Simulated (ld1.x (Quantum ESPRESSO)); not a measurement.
# Zr: generating and testing a TM potential, part 2 of 2

Do these settings give a usable potential? It is generated, then checked for transferability, scattering, ghosts and hardness.

ld1.x (Quantum ESPRESSO) 7.5; LDA (PW92), scalar-relativistic. The steps go on from the part before.

**3. Configuration tests**

Input file Zr.test.in:

```
 &input
   title='Zr', zed=40., rel=1, dft='PW', iswitch=2,
   config='[Kr] 4d2 5s1 5p0'
 /
 &test
   file_pseudo='Zr.UPF', nconf=10,
   configts(1)='4d2 5s1 5p0',
   configts(2)='4d2 5s2 5p0',
   configts(3)='4d2 5s0 5p0',
   configts(4)='4d1 5s0 5p0',
   configts(5)='4d1 5s2 5p0',
   configts(6)='4d2 5s1.5 5p0',
   configts(7)='4d3 5s1 5p0',
   configts(8)='4d2 5s0 5p2',
   configts(9)='4d2 5s1 5p0', lsdts(9)=1,
   configts(10)='4d2 5s2 5p0', lsdts(10)=1
 /
```

Command:

```sh
$ ld1.x < Zr.test.in > Zr.test.out
```

Zr.test.out, the pseudopotential blocks, each with the warnings that came before it:

```text
     ---------------------- Testing the pseudopotential ----------------------

     Zr
     scalar relativistic calculation

     atomic number is 40.00   valence charge is  4.00
     dft =PW   lsd =0 sic =0 latt =0  beta=0.20 tr2=1.0E-14
     mesh =1225 r(mesh) = 100.59681 xmin = -7.00 dx = 0.01250

     n l     nl             e AE (Ry)        e PS (Ry)    De AE-PS (Ry)
     3 2     4D   1( 2.00)       -0.74861       -0.74861       -0.00000
     1 0     5S   1( 1.00)       -0.75089       -0.75089       -0.00000
     2 1     5P   1( 0.00)       -0.47292       -0.47292       -0.00000

     eps = 5.1E-16  iter =  9

     Etot =   -7188.655016 Ry,   -3594.327508 Ha,  -97806.634111 eV
     Etotps =    -5.053811 Ry,      -2.526905 Ha,     -68.760600 eV

     Ekin =       6.037242 Ry,       3.018621 Ha,      82.140855 eV
     Encl =     -13.515789 Ry,      -6.757894 Ha,    -183.891674 eV
     Ehrt =       3.190846 Ry,       1.595423 Ha,      43.413668 eV
     Ecxc =      -1.274120 Ry,      -0.637060 Ha,     -17.335289 eV
     Epseu=       0.508011 Ry,       0.254005 Ha,       6.911840 eV

     ---------------------- End of pseudopotential test ----------------------

     ---------------------- Testing the pseudopotential ----------------------

     Zr
     scalar relativistic calculation

     atomic number is 40.00   valence charge is  4.00
     dft =PW   lsd =0 sic =0 latt =0  beta=0.20 tr2=1.0E-14
     mesh =1225 r(mesh) = 100.59681 xmin = -7.00 dx = 0.01250

     n l     nl             e AE (Ry)        e PS (Ry)    De AE-PS (Ry)
     3 2     4D   1( 2.00)       -0.27451       -0.27458        0.00008
     1 0     5S   1( 2.00)       -0.33729       -0.33910        0.00182
     2 1     5P   1( 0.00)       -0.11369       -0.11398        0.00029

     eps = 2.7E-15  iter =  9

     Etot =   -7189.194867 Ry,   -3594.597433 Ha,  -97813.979158 eV
     Etotps =    -5.594942 Ry,      -2.797471 Ha,     -76.123059 eV
     dEtot_ae =      -0.539851 Ry
     dEtot_ps =      -0.541131 Ry,   Delta E=       0.001280 Ry

     Ekin =       5.771478 Ry,       2.885739 Ha,      78.524957 eV
     Encl =     -15.419407 Ry,      -7.709704 Ha,    -209.791722 eV
     Ehrt =       4.851605 Ry,       2.425802 Ha,      66.009447 eV
     Ecxc =      -1.603369 Ry,      -0.801685 Ha,     -21.814949 eV
     Epseu=       0.804752 Ry,       0.402376 Ha,      10.949208 eV

     ---------------------- End of pseudopotential test ----------------------

     Warning: n=2, l=1 expected 0 nodes, found 1
     ---------------------- Testing the pseudopotential ----------------------

     Zr
     scalar relativistic calculation

     atomic number is 40.00   valence charge is  4.00
     dft =PW   lsd =0 sic =0 latt =0  beta=0.20 tr2=1.0E-14
     mesh =1225 r(mesh) = 100.59681 xmin = -7.00 dx = 0.01250

     n l     nl             e AE (Ry)        e PS (Ry)    De AE-PS (Ry)
     3 2     4D   1( 2.00)       -1.28705       -1.28279       -0.00426
     1 0     5S   1( 0.00)       -1.19564       -1.18658       -0.00906  !
     2 1     5P   1( 0.00)       -0.86299       -0.86732        0.00432

     eps = 2.3E-15  iter =  9

     Etot =   -7187.682291 Ry,   -3593.841146 Ha,  -97793.399521 eV
     Etotps =    -4.084342 Ry,      -2.042171 Ha,     -55.570300 eV
     dEtot_ae =       0.972724 Ry
     dEtot_ps =       0.969469 Ry,   Delta E=       0.003255 Ry

     Ekin =       6.305810 Ry,       3.152905 Ha,      85.794910 eV
     Encl =     -11.249702 Ry,      -5.624851 Ha,    -153.059996 eV
     Ehrt =       1.805317 Ry,       0.902658 Ha,      24.562586 eV
     Ecxc =      -0.945766 Ry,      -0.472883 Ha,     -12.867800 eV

     ---------------------- End of pseudopotential test ----------------------

     ---------------------- Testing the pseudopotential ----------------------

     Zr
     scalar relativistic calculation

     atomic number is 40.00   valence charge is  4.00
     dft =PW   lsd =0 sic =0 latt =0  beta=0.20 tr2=1.0E-14
     mesh =1225 r(mesh) = 100.59681 xmin = -7.00 dx = 0.01250

     n l     nl             e AE (Ry)        e PS (Ry)    De AE-PS (Ry)
     3 2     4D   1( 1.00)       -2.08577       -2.05493       -0.03083  !
     1 0     5S   1( 0.00)       -1.79152       -1.76454       -0.02698  !
     2 1     5P   1( 0.00)       -1.38883       -1.38883        0.00000

     eps = 2.2E-16  iter =  6

     Etot =   -7186.005071 Ry,   -3593.002535 Ha,  -97770.579771 eV
     Etotps =    -2.420631 Ry,      -1.210316 Ha,     -32.934366 eV
     dEtot_ae =       2.649945 Ry
     dEtot_ps =       2.633180 Ry,   Delta E=       0.016766 Ry

     Ekin =       3.612863 Ry,       1.806432 Ha,      49.155511 eV
     Encl =      -6.108781 Ry,      -3.054391 Ha,     -83.114206 eV
     Ehrt =       0.491310 Ry,       0.245655 Ha,       6.684608 eV
     Ecxc =      -0.416023 Ry,      -0.208011 Ha,      -5.660280 eV

     ---------------------- End of pseudopotential test ----------------------

     ---------------------- Testing the pseudopotential ----------------------

     Zr
     scalar relativistic calculation

     atomic number is 40.00   valence charge is  4.00
     dft =PW   lsd =0 sic =0 latt =0  beta=0.20 tr2=1.0E-14
     mesh =1225 r(mesh) = 100.59681 xmin = -7.00 dx = 0.01250

     n l     nl             e AE (Ry)        e PS (Ry)    De AE-PS (Ry)
     3 2     4D   1( 1.00)       -0.90135       -0.89193       -0.00942  !
     1 0     5S   1( 2.00)       -0.82668       -0.82821        0.00153
     2 1     5P   1( 0.00)       -0.52620       -0.52422       -0.00198

     eps = 1.9E-15  iter = 10

     Etot =   -7188.620072 Ry,   -3594.310036 Ha,  -97806.158682 eV
     Etotps =    -5.023171 Ry,      -2.511585 Ha,     -68.343719 eV
     dEtot_ae =       0.034943 Ry
     dEtot_ps =       0.030640 Ry,   Delta E=       0.004303 Ry

     Ekin =       3.660981 Ry,       1.830490 Ha,      49.810183 eV
     Encl =     -11.493915 Ry,      -5.746957 Ha,    -156.382680 eV
     Ehrt =       2.818208 Ry,       1.409104 Ha,      38.343674 eV
     Ecxc =      -1.139719 Ry,      -0.569859 Ha,     -15.506667 eV
     Epseu=       1.131274 Ry,       0.565637 Ha,      15.391771 eV

     ---------------------- End of pseudopotential test ----------------------

     ---------------------- Testing the pseudopotential ----------------------

     Zr
     scalar relativistic calculation

     atomic number is 40.00   valence charge is  4.00
     dft =PW   lsd =0 sic =0 latt =0  beta=0.20 tr2=1.0E-14
     mesh =1225 r(mesh) = 100.59681 xmin = -7.00 dx = 0.01250

     n l     nl             e AE (Ry)        e PS (Ry)    De AE-PS (Ry)
     3 2     4D   1( 2.00)       -0.50198       -0.50231        0.00034
     1 0     5S   1( 1.50)       -0.53784       -0.53920        0.00135
     2 1     5P   1( 0.00)       -0.28624       -0.28674        0.00050

     eps = 5.7E-15  iter =  7

     Etot =   -7188.976718 Ry,   -3594.488359 Ha,  -97811.011095 eV
     Etotps =    -5.375934 Ry,      -2.687967 Ha,     -73.143313 eV
     dEtot_ae =      -0.321702 Ry
     dEtot_ps =      -0.322123 Ry,   Delta E=       0.000421 Ry

     Ekin =       5.909262 Ry,       2.954631 Ha,      80.399605 eV
     Encl =     -14.520019 Ry,      -7.260010 Ha,    -197.554927 eV
     Ehrt =       3.998132 Ry,       1.999066 Ha,      54.397359 eV
     Ecxc =      -1.442105 Ry,      -0.721053 Ha,     -19.620839 eV
     Epseu=       0.678796 Ry,       0.339398 Ha,       9.235489 eV

     ---------------------- End of pseudopotential test ----------------------

     ---------------------- Testing the pseudopotential ----------------------

     Zr
     scalar relativistic calculation

     atomic number is 40.00   valence charge is  4.00
     dft =PW   lsd =0 sic =0 latt =0  beta=0.20 tr2=1.0E-14
     mesh =1225 r(mesh) = 100.59681 xmin = -7.00 dx = 0.01250

     n l     nl             e AE (Ry)        e PS (Ry)    De AE-PS (Ry)
     3 2     4D   1( 3.00)       -0.18260       -0.18320        0.00060
     1 0     5S   1( 1.00)       -0.29613       -0.29669        0.00057
     2 1     5P   1( 0.00)       -0.09342       -0.09373        0.00031

     eps = 4.7E-15  iter = 16

     Etot =   -7189.105148 Ry,   -3594.552574 Ha,  -97812.758469 eV
     Etotps =    -5.504491 Ry,      -2.752246 Ha,     -74.892416 eV
     dEtot_ae =      -0.450132 Ry
     dEtot_ps =      -0.450680 Ry,   Delta E=       0.000548 Ry

     Ekin =       7.378803 Ry,       3.689402 Ha,     100.393731 eV
     Encl =     -16.709436 Ry,      -8.354718 Ha,    -227.343457 eV
     Ehrt =       5.173522 Ry,       2.586761 Ha,      70.389350 eV
     Ecxc =      -1.703637 Ry,      -0.851819 Ha,     -23.179168 eV
     Epseu=       0.356257 Ry,       0.178129 Ha,       4.847129 eV

     ---------------------- End of pseudopotential test ----------------------

     ---------------------- Testing the pseudopotential ----------------------

     Zr
     scalar relativistic calculation

     atomic number is 40.00   valence charge is  4.00
     dft =PW   lsd =0 sic =0 latt =0  beta=0.20 tr2=1.0E-14
     mesh =1225 r(mesh) = 100.59681 xmin = -7.00 dx = 0.01250

     n l     nl             e AE (Ry)        e PS (Ry)    De AE-PS (Ry)
     3 2     4D   1( 2.00)       -0.42352       -0.42661        0.00309
     1 0     5S   1( 0.00)       -0.43868       -0.43824       -0.00044
     2 1     5P   1( 2.00)       -0.19209       -0.19190       -0.00019

     eps = 3.5E-17  iter = 10

     Etot =   -7188.725143 Ry,   -3594.362571 Ha,  -97807.588240 eV
     Etotps =    -5.123911 Ry,      -2.561955 Ha,     -69.714359 eV
     dEtot_ae =      -0.070127 Ry
     dEtot_ps =      -0.070100 Ry,   Delta E=      -0.000027 Ry

     Ekin =       6.274604 Ry,       3.137302 Ha,      85.370333 eV
     Encl =     -14.602879 Ry,      -7.301440 Ha,    -198.682292 eV
     Ehrt =       4.325743 Ry,       2.162871 Ha,      58.854729 eV
     Ecxc =      -1.454679 Ry,      -0.727340 Ha,     -19.791917 eV
     Epseu=       0.333301 Ry,       0.166650 Ha,       4.534787 eV

     ---------------------- End of pseudopotential test ----------------------

     ---------------------- Testing the pseudopotential ----------------------

     Zr
     scalar relativistic calculation

     atomic number is 40.00   valence charge is  4.00
     dft =PW   lsd =1 sic =0 latt =0  beta=0.20 tr2=1.0E-14
     mesh =1225 r(mesh) = 100.59681 xmin = -7.00 dx = 0.01250

     n l     nl             e AE (Ry)        e PS (Ry)    De AE-PS (Ry)
     3 2     4D   1( 2.00)       -0.79028       -0.81899        0.02871  !
     1 0     5S   1( 1.00)       -0.78917       -0.79057        0.00140
     2 1     5P   1( 0.00)       -0.50032       -0.49905       -0.00127
     3 2     4D   2( 0.00)       -0.67478       -0.45185       -0.22293  !
     1 0     5S   2( 0.00)       -0.67403       -0.59082       -0.08321  !
     2 1     5P   2( 0.00)       -0.41264       -0.36751       -0.04513  !

     eps = 5.9E-16  iter = 10

     Etot =   -7188.738269 Ry,   -3594.369135 Ha,  -97807.766833 eV
     Etotps =    -5.221908 Ry,      -2.610954 Ha,     -71.047679 eV
     dEtot_ae =      -0.083254 Ry
     dEtot_ps =      -0.168097 Ry,   Delta E=       0.084844 Ry

     Ekin =       6.240036 Ry,       3.120018 Ha,      84.900012 eV
     Encl =     -13.798874 Ry,      -6.899437 Ha,    -187.743243 eV
     Ehrt =       3.261038 Ry,       1.630519 Ha,      44.368686 eV
     Ecxc =      -1.470706 Ry,      -0.735353 Ha,     -20.009979 eV
     Epseu=       0.546598 Ry,       0.273299 Ha,       7.436845 eV

     ---------------------- End of pseudopotential test ----------------------

     ---------------------- Testing the pseudopotential ----------------------

     Zr
     scalar relativistic calculation

     atomic number is 40.00   valence charge is  4.00
     dft =PW   lsd =1 sic =0 latt =0  beta=0.20 tr2=1.0E-14
     mesh =1225 r(mesh) = 100.59681 xmin = -7.00 dx = 0.01250

     n l     nl             e AE (Ry)        e PS (Ry)    De AE-PS (Ry)
     3 2     4D   1( 2.00)       -0.30471       -0.33446        0.02975  !
     1 0     5S   1( 1.00)       -0.35568       -0.36105        0.00537  !
     2 1     5P   1( 0.00)       -0.12281       -0.12428        0.00147
     3 2     4D   2( 0.00)       -0.22886       -0.13910       -0.08976  !
     1 0     5S   2( 1.00)       -0.31133       -0.29701       -0.01432  !
     2 1     5P   2( 0.00)       -0.10156       -0.09673       -0.00483

     eps = 7.9E-15  iter = 14

     Etot =   -7189.232701 Ry,   -3594.616350 Ha,  -97814.493916 eV
     Etotps =    -5.691765 Ry,      -2.845882 Ha,     -77.440403 eV
     dEtot_ae =      -0.577685 Ry
     dEtot_ps =      -0.637954 Ry,   Delta E=       0.060269 Ry

     Ekin =       6.079003 Ry,       3.039501 Ha,      82.709046 eV
     Encl =     -15.709202 Ry,      -7.854601 Ha,    -213.734588 eV
     Ehrt =       4.897224 Ry,       2.448612 Ha,      66.630128 eV
     Ecxc =      -1.720756 Ry,      -0.860378 Ha,     -23.412073 eV
     Epseu=       0.761967 Ry,       0.380983 Ha,      10.367084 eV

     ---------------------- End of pseudopotential test ----------------------
```

Excitation and ionisation energies from 4d2 5s1 5p0, with the error of the potential. Spin-polarised rows fill open shells by Hund's rule and count from the unpolarised reference. A star marks tests that logged a warning.

```tsv
valence configuration	charge	ΔE all-electron (eV)	error AE − PS (meV)
4d2 5s2 5p0	0	-7.345	+17
4d2 5s0 5p0 *	+2	13.235	+44
4d1 5s0 5p0	+3	36.054	+228
4d1 5s2 5p0	+1	0.475	+59
4d2 5s1.5 5p0	+0.5	-4.377	+5.7
4d3 5s1 5p0	0	-6.124	+7.5
4d2 5s0 5p2	0	-0.954	-0.4
4d2 5s1 5p0 (spin-polarised)	+1	-1.133	+1154
4d2 5s2 5p0 (spin-polarised)	0	-7.860	+820
```

**4. Scattering by logarithmic derivatives**

Taken from the files of the generation run. The phase is arctan(r·u′/u) with u = r·R, unwrapped, with energies in Ry. A pole is an energy at which the radial function vanishes at the test radius. The pseudo phase is shifted by a multiple of π to meet the all-electron one at the reference energy. Levels narrower than the energy grid can be missing from the poles. The last column is the largest difference on the grid between −1 and +1 Ry.

| channel | radius (bohr) | reference (Ry) | poles AE | poles PS | window around the reference with phases within 0.05 rad (Ry) | largest difference near zero (rad) |
| --- | --- | --- | --- | --- | --- | --- |
| s | 3.34 | -0.75 | 0.50 | 0.43, 3.31 | below 1.1 | 0.027 |
| p | 3.34 | -0.47 | -2.86, 1.35 | -1.44, 1.25 | -1.3 to 2.1 | 0.008 |
| d | 3.34 | -0.75 | -0.51, 3.01 | -0.51, 3.02 | the whole range | 0.003 |

Phases (rad) along the scan:

| E (Ry) | s AE | s PS | p AE | p PS |
| --- | --- | --- | --- | --- |
| -3.00 | 1.350 | 1.350 | 1.264 | 1.363 |
| -2.52 | 1.313 | 1.312 | -1.772 | 1.334 |
| -2.04 | 1.251 | 1.250 | -1.824 | 1.288 |
| -1.56 | 1.119 | 1.117 | -1.891 | 1.141 |
| -1.08 | 0.649 | 0.647 | -2.023 | -2.010 |
| -0.60 | -0.912 | -0.913 | -2.432 | -2.431 |
| -0.12 | -1.399 | -1.404 | -3.830 | -3.828 |
| 0.36 | -1.544 | -1.556 | -4.447 | -4.449 |
| 0.84 | -1.625 | -1.652 | -4.621 | -4.629 |
| 1.32 | -1.694 | -1.769 | -4.708 | -4.723 |
| 1.80 | -1.778 | -2.161 | -4.770 | -4.801 |
| 2.28 | -1.935 | -4.273 | -4.831 | -4.899 |
| 2.76 | -2.462 | -4.605 | -4.912 | -5.130 |
| 3.24 | -3.948 | -4.703 | -5.069 | -6.520 |
| 3.72 | -4.409 | -4.767 | -5.641 | -7.528 |
| 4.20 | -4.548 | -4.833 | -7.166 | -7.705 |
| 4.68 | -4.616 | -4.934 | -7.574 | -7.778 |

**5. Cutoff and ghost test in a Bessel basis**

A separate test, outside the generator: the pseudo-atom's Hamiltonian at the reference potential is diagonalised in spherical Bessel functions j_l(qr) that vanish at 20 bohr, with q² up to the cutoff.

All-electron valence levels (Ry): 5s -0.7509, 5p -0.4729, 4d -0.7486. The lowest levels of each channel (Ry) by cutoff; the last column sums, over occupied levels, occupation times the distance from the level at 400 Ry. A positive value at high cutoff is not a bound level.

| cutoff (Ry) | s #1 | s #2 | p #1 | p #2 | d #1 | f #1 | Σ f·Δε (mRy) |
| --- | --- | --- | --- | --- | --- | --- | --- |
| 8 | -2.5577 | -0.7272 | -0.4735 | -0.1528 | -0.5310 | -0.0699 | 459.0 |
| 12 | -3.5717 | -0.7477 | -0.9157 | -0.4727 | -0.6334 | -0.0700 | 233.6 |
| 18 | -3.8988 | -0.7493 | -1.3247 | -0.4728 | -0.7132 | -0.0701 | 72.4 |
| 30 | -3.9297 | -0.7505 | -1.4532 | -0.4729 | -0.7459 | -0.0701 | 5.7 |
| 40 | -3.9316 | -0.7507 | -1.4586 | -0.4729 | -0.7485 | -0.0701 | 0.3 |
| 50 | -3.9318 | -0.7508 | -1.4587 | -0.4729 | -0.7486 | -0.0701 | 0.2 |
| 400 | -3.9330 | -0.7509 | -1.4589 | -0.4729 | -0.7486 | -0.0701 | 0.0 |

The sum stays within 10 mRy from 30 Ry and within 1 mRy from 40 Ry. The sum leaves out empty levels, which can need more. Ghost test: ghost states, bound below the all-electron valence or empty levels of the same l: s at -53.5 eV, p at -19.9 eV.

**6. Outcome**

What follows sums up all 2 parts.

| quantity | value |
| --- | --- |
| cutoffs for 10 and 1 mRy, occupied levels | 30 Ry and 40 Ry |
| bound ghosts | s at -53.51 eV, p at -19.85 eV |
| largest test error (AE − PS), unpolarised tests | +228 meV, for 4d1 5s0 5p0 |
| largest phase difference near zero energy, channels read | 0.027 rad |

A bound ghost (s, p) makes it unfit for use: electrons can fall into a state that the atom doesn't have. The worst unpolarised test, 4d1 5s0 5p0, is off by 228 meV on 36.1 eV; by total energies transferability rates as poor. The spin-polarised tests miss by far more, up to 1154 meV (4d2 5s1 5p0). By its cutoff, 30 Ry for the looser tolerance, it is soft on the atom at that tolerance. The slowest occupied level is 4d: taken alone it needs 35 Ry to come within 1 mRy, against 25 Ry for 5s. Near zero energy the phases of the channels with partial waves agree within 0.027 rad.

The run behind this took 3.4 s of wall time on one thread of AMD EPYC 9R14. The machine was shared with other jobs, which can slow a run.
